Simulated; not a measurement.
# ScH5: a trial structure relaxed, part 2 of 2

Where does this trial cell of ScH5 go when cell and atoms are let free?

DFT PBE, scalar-relativistic, plane waves, PAW. Earlier steps stand in the parts before.

## Step 4: Spin check on a coarse mesh

input.yaml

```yaml
crystal:
  lattice:
    - [0.0, 2.5535298627, 2.5535298627]
    - [2.5535298627, 0.0, 2.5535298627]
    - [2.5535298627, 2.5535298627, 0.0]
  atoms:
    - { symbol: Sc, position: [0.0, 0.0, 0.0], spin: 1.0 }
    - { symbol: H, position: [0.75, 0.75, 0.75] }
    - { symbol: H, position: [0.3774937222, 0.3774937222, 0.8675188334] }
    - { symbol: H, position: [0.3774937222, 0.8675188334, 0.3774937222] }
    - { symbol: H, position: [0.8675188334, 0.3774937222, 0.3774937222] }
    - { symbol: H, position: [0.3774937222, 0.3774937222, 0.3774937222] }
basis:
  ecutwfc: 420
kpoints:
  mp_grid: { grid: [6, 6, 6] }
hamiltonian:
  xc: pbe
scf:
  occupations: { method: gaussian, width: 0.1 }
  lower_state_search: "off"
output:
  forces: true
  stress: true
  eigenvalues: true
  populations: true
magnetization:
  spin_polarized: true
```

Started as:

```sh
> dft run input.yaml --threads 1 --pin off --max-ram 2048MiB --backend cpu --events-out ev --progress --plain --runs-dir out
```

What it wrote (excerpt; [...] marks lines left out):

```text
[...]
SCF converged after 15 iterations
Magnetization: 0.0000 μB (8.0000 up, 8.0000 down)
Absolute magnetization: 0.0000 μB (∫|ρ↑−ρ↓|, with the PAW one-centre terms)
Spin contamination: 0.0000 ħ² per cell (⟨S²⟩ above its minimum at these occupations)
Per-site moments (μB) at R_I (Å): [(-1.664299389829728e-7, 0.8750058312012406), (3.0121983671753064e-7, 0.8718380603392294), (7.970025675726117e-7, 0.7299585969734739), (7.970025675830603e-7, 0.7299585969734739), (7.970025675811163e-7, 0.7299585969734739), (7.970025676302281e-7, [...]
Free energy (F): -2213.402901 eV
[...]
E sigma→0 (E₀):  -2213.400289 eV
Entropy (-TS):   -0.005225 eV (-0.871 meV/atom)
Fermi energy:    7.777721 eV
[...]
--- Forces (eV/Å), atoms counted from 1 ---
  atom   1  Sc     0.00000000    -0.00000000     0.00000000
  atom   2  H      0.00000000    -0.00000000    -0.00000000
  atom   3  H      0.00319712     0.00319712    -0.00319712
  atom   4  H      0.00319712    -0.00319712     0.00319712
  atom   5  H     -0.00319712     0.00319712     0.00319712
  atom   6  H     -0.00319712    -0.00319712    -0.00319712
[...]
--- Stress (GPa, compression-positive) ---
        0.033816       0.000000      -0.000000
        0.000000       0.033816       0.000000
       -0.000000       0.000000       0.033816
  P = ⅓ Tr σ = 0.0338 GPa (0.338 kbar)
--- Band table (eV; the first three rows and the last of 32) ---
  k-point 0 ↑: bands = ["-40.4963", "-19.0903", "-19.0903", "-19.0903", "-3.0934", "7.7240", "7.7240", "7.7240", "8.2188", "10.7224", "10.7224", "12.3186", "12.3186", "12.3186", "18.0042"]
[...]
--- Löwdin populations: 6 sites ---
  site symbol       q [e]    m [muB]
     0     Sc     10.5664    -0.0000
     1      H      1.0997     0.0000
     2      H      1.0681     0.0000
     3      H      1.0681     0.0000
     4      H      1.0681     0.0000
     5      H      1.0681     0.0000
  spilling = 0.003837 (of n_electrons = 16.000000)
```

Wall time 3.3 s (1 thread of Arm Neoverse V1, shared host); peak memory 0.27 GiB.

Site by site:

```csv
atom,Löwdin electrons
Sc1,10.57
H2,1.10
H3,1.07
H4,1.07
H5,1.07
H6,1.07
```

The same cell is solved with trial moments on Sc. The largest site moment that stays is 0.00 μB and the cell's total 0.00 μB. The workflow keeps spin only above 0.25 μB on a site, so the next run goes without spin.

## Step 5: Full relaxation

The end of the coarse run is made exact in the group found at a tolerance of 0.06 Å and reduced to its primitive cell.

input.yaml: that of step 4 with these lines changed.

```diff
@@ -6,3 +6,3 @@
   atoms:
-    - { symbol: Sc, position: [0.0, 0.0, 0.0], spin: 1.0 }
+    - { symbol: Sc, position: [0.0, 0.0, 0.0] }
     - { symbol: H, position: [0.75, 0.75, 0.75] }
@@ -15,3 +15,3 @@
 kpoints:
-  mp_grid: { grid: [6, 6, 6] }
+  mp_grid: { grid: [12, 12, 12] }
 hamiltonian:
@@ -20,3 +20,2 @@
   occupations: { method: gaussian, width: 0.1 }
-  lower_state_search: "off"
 output:
@@ -25,4 +24,6 @@
   eigenvalues: true
-  populations: true
-magnetization:
-  spin_polarized: true
+relax:
+  adjacent_minimum: "off"
+  f_tol: 0.01
+  max_steps: 80
+  cell: { stress_tol: 0.05 }
```

Started as:

```sh
> dft run input.yaml --threads 1 --pin off --max-ram 2048MiB --backend cpu --events-out ev --progress --plain --runs-dir out
```

What it wrote (excerpt; [...] marks lines left out):

```text
Warning: RAYON_NUM_THREADS=1 ignored (pool sized by the plan → 1); use --threads N
[...]
[... 4 set-up lines as earlier in the session ...]
[...]
Crystal: 6 atoms, lattice volume = 33.301 Å³
Basis set: ecut = 420 eV, 645 PW (Γ), exchange–correlation on 50×50×50 points (8 copies of the dense FFT grid, shifted against one another)
Bands: 14, of which v1, the nominal top of the filled ones, is band 8 counted from 1 (7 counted from 0)
[... 1 set-up line as earlier in the session ...]
Space group: F-43m (ITA 216), of the structure as read, at distance tolerance 3.2e-5 Å
k-points: 72 of 1728 (time reversal used)
[...]
--- Relaxed structure (3 steps of the walk, 2 accepted, 1 SCFs on fresh bases) ---
  F+E_penalty+E_count = -2213.44150942 eV   max|allowed force component| = 3.622e-6 eV/Å   (the final SCF, on the basis selected at the relaxed cell)
  cell:  # Å, volume = 33.3255 Å³
    - [9.55382256167923e-35, 2.5541657339887536, 2.5541657339887536]
    - [2.5541657339887536, 2.8534083384215305e-33, 2.5541657339887536]
    - [2.5541657339887536, 2.5541657339887536, 2.5158399412421977e-33]
  atoms:
    - { symbol: Sc, position: [-3.538246501841463e-21, 3.5382465018414754e-21, -1.061473950552421e-20] }
    - { symbol: H, position: [0.75, 0.75, 0.75] }
    - { symbol: H, position: [0.37760685764653884, 0.37760685764653884, 0.8671794270603834] }
    - { symbol: H, position: [0.37760685764653884, 0.8671794270603834, 0.3776068576465389] }
    - { symbol: H, position: [0.8671794270603834, 0.37760685764653884, 0.3776068576465389] }
    - { symbol: H, position: [0.37760685764653884, 0.37760685764653884, 0.37760685764653884] }
```

It took 13 s on 1 thread of Arm Neoverse V1, shared host; peak memory 0.34 GiB.

The steps of the relaxation:

| step | E - E(step 1) (eV/cell) | largest force component (eV/Å) | pressure (GPa) | volume (Å³) |
| --- | --- | --- | --- | --- |
| 1 | 0.0000 | 0.0024 | 0.06 | 33.30 |
| 2 | 0.0005 | 0.0173 | 0.00 | 33.30 |
| 3 | 0.0000 | 0.0000 | -0.02 | 33.33 |
| 4 | 0.0000 | 0.0000 | -0.02 | 33.33 |

Step 1 is the start. Step 4 repeats the geometry before it on a plane-wave basis chosen anew for that cell, so its energy need not be comparable with the rows above. Step 2 was tried and not accepted.

Lengths and angles in the start's conventional setting:

|  | before | after | change |
| --- | --- | --- | --- |
| a (Å) | 5.107 | 5.108 | 0.0 % |
| b (Å) | 5.107 | 5.108 | 0.0 % |
| c (Å) | 5.107 | 5.108 | 0.0 % |
| volume (Å³/atom) | 5.55 | 5.55 | +0.1 % |
| shortest distance (Å) | 1.770 | 1.768 | -0.1 % |
| space group (0.01 Å) | F-43m | F-43m | same |

The run keeps the 24 symmetry operations of the start, so it could not have lowered the symmetry.

## Step 6: A further run, with the input changed

input.yaml

```yaml
crystal:
  lattice:
    - [0.0, 2.554165734, 2.554165734]
    - [2.554165734, 0.0, 2.554165734]
    - [2.554165734, 2.554165734, 0.0]
  atoms:
    - { symbol: Sc, position: [0.0, 0.0, 0.0] }
    - { symbol: H, position: [0.75, 0.75, 0.75] }
    - { symbol: H, position: [0.3776068576, 0.3776068576, 0.8671794271] }
    - { symbol: H, position: [0.3776068576, 0.8671794271, 0.3776068576] }
    - { symbol: H, position: [0.8671794271, 0.3776068576, 0.3776068576] }
    - { symbol: H, position: [0.3776068576, 0.3776068576, 0.3776068576] }
basis:
  ecutwfc: 420
kpoints:
  mp_grid: { grid: [12, 12, 12] }
hamiltonian:
  xc: pbe
  hubbard: { sites: [{ species: Sc, l: d, u_eff: 20.0 }] }
scf:
  occupations: { method: gaussian, width: 0.1 }
  max_iter: 100
output:
  forces: true
  eigenvalues: true
  stress: true
```

Started as:

```sh
> dft run input.yaml --threads 1 --pin off --max-ram 2048MiB --backend cpu --events-out ev --progress --plain --runs-dir out
```

What it wrote (excerpt; [...] marks lines left out):

```text
Warning: RAYON_NUM_THREADS=1 ignored (pool sized by the plan → 1); use --threads N
Sc: projections on atomic orbitals take those of the free atom [Ne] 3s2 3p6 3d1 4s2, of charge +0.00 (hamiltonian.pseudopotentials.projection_atoms); the dataset's partial waves leave at most 3.7e-7 of an orbital's norm unspanned inside its sphere
H: projections on atomic orbitals take those of the free atom 1s1, of charge +0.00 (hamiltonian.pseudopotentials.projection_atoms); the dataset's partial waves leave at most 1.2e-11 of an orbital's norm unspanned inside its sphere
[...]
[... 4 set-up lines as earlier in the session ...]
[...]
Crystal: 6 atoms, lattice volume = 33.326 Å³
[...]
SCF converged after 9 iterations
Free energy (F): -2201.078216 eV
[...]
E sigma→0 (E₀):  -2201.073429 eV
Entropy (-TS):   -0.009575 eV (-1.596 meV/atom)
Fermi energy:    10.209635 eV
[...]
--- Forces (eV/Å), atoms counted from 1 ---
  atom   1  Sc    -0.00000000    -0.00000000    -0.00000000
  atom   2  H      0.00000000    -0.00000000    -0.00000000
  atom   3  H     -0.31901754    -0.31901754     0.31901754
  atom   4  H     -0.31901754     0.31901754    -0.31901754
  atom   5  H      0.31901754    -0.31901754    -0.31901754
  atom   6  H      0.31901754     0.31901754     0.31901754
[...]
--- Stress (GPa, compression-positive) ---
       50.783002       0.000000       0.000000
        0.000000      50.783002       0.000000
       -0.000000       0.000000      50.783002
  P = ⅓ Tr σ = 50.7830 GPa (507.830 kbar)
--- Band table (eV; the first three rows and the last of 72) ---
  k-point 0: bands = ["-45.0254", "-23.3427", "-23.3427", "-23.3427", "-2.4822", "9.3259", "10.6652", "10.6652", "10.6652", "16.1960", "16.1960", "16.5278", "16.5278", "16.5278"]
[...]
Occupation matrices written to <dir>
```

It took 5.7 s on 1 thread of Arm Neoverse V1, shared host; peak memory 0.32 GiB.

## Step 7: Checking the result

The run converged and reported no error, with warnings (filled band counts differ across k points). It gives a pressure of 51 GPa, far from the sound run.

Look at the input: hamiltonian.hubbard.sites is [{species: Sc, l: d, u_eff: 20.0}]. The U is far outside the few eV that correlated shells need; it reshapes the shell's occupations.

To undo it: delete hamiltonian.hubbard.sites.

```csv
run,ending,energy change,pressure (GPa),gap (eV),force (eV/Å),cycles,time
step 5,converged,0,0.0,0.00,0.00,-,13 s
altered,converged,+2.06 eV/atom (U changed: no physical gain or loss),50.8,0.00,0.55,9,5.7 s
```

Changing the Hubbard U moves the energy by +2.06 eV/atom, and the pressure goes from 0.0 to 50.8 GPa and the largest force goes from 0.00 to 0.55 eV/Å. The U term adds an energy of its own, so the shift says nothing about which run is better.

## Step 8: Summary of results

The summary covers parts 1 to 2. Changes of volume or cell count from the first structure of part 1.

| quantity | value |
| --- | --- |
| symmetry at the end (tolerance 0.05 Å) | space group F-43m (No. 216) |
| conventional cell | a = 5.108 Å, b = 5.108 Å, c = 5.108 Å, α = 90.00°, β = 90.00°, γ = 90.00° |
| volume | 5.55 Å³/atom |
| energy over the elements (uncorrected; H, N, O, F and Cl as molecules) | +0.29 eV/atom |
| gap on the mesh | none (metal) |

What this shows: The space group F-43m (No. 216) is kept, and the volume per atom shrinks by 40.2 % from the first guess. With a positive formation energy it can't be a ground state. No finished test with a distortion of lower symmetry is shown, so the end may be a saddle point. Other magnetic orders were not searched.
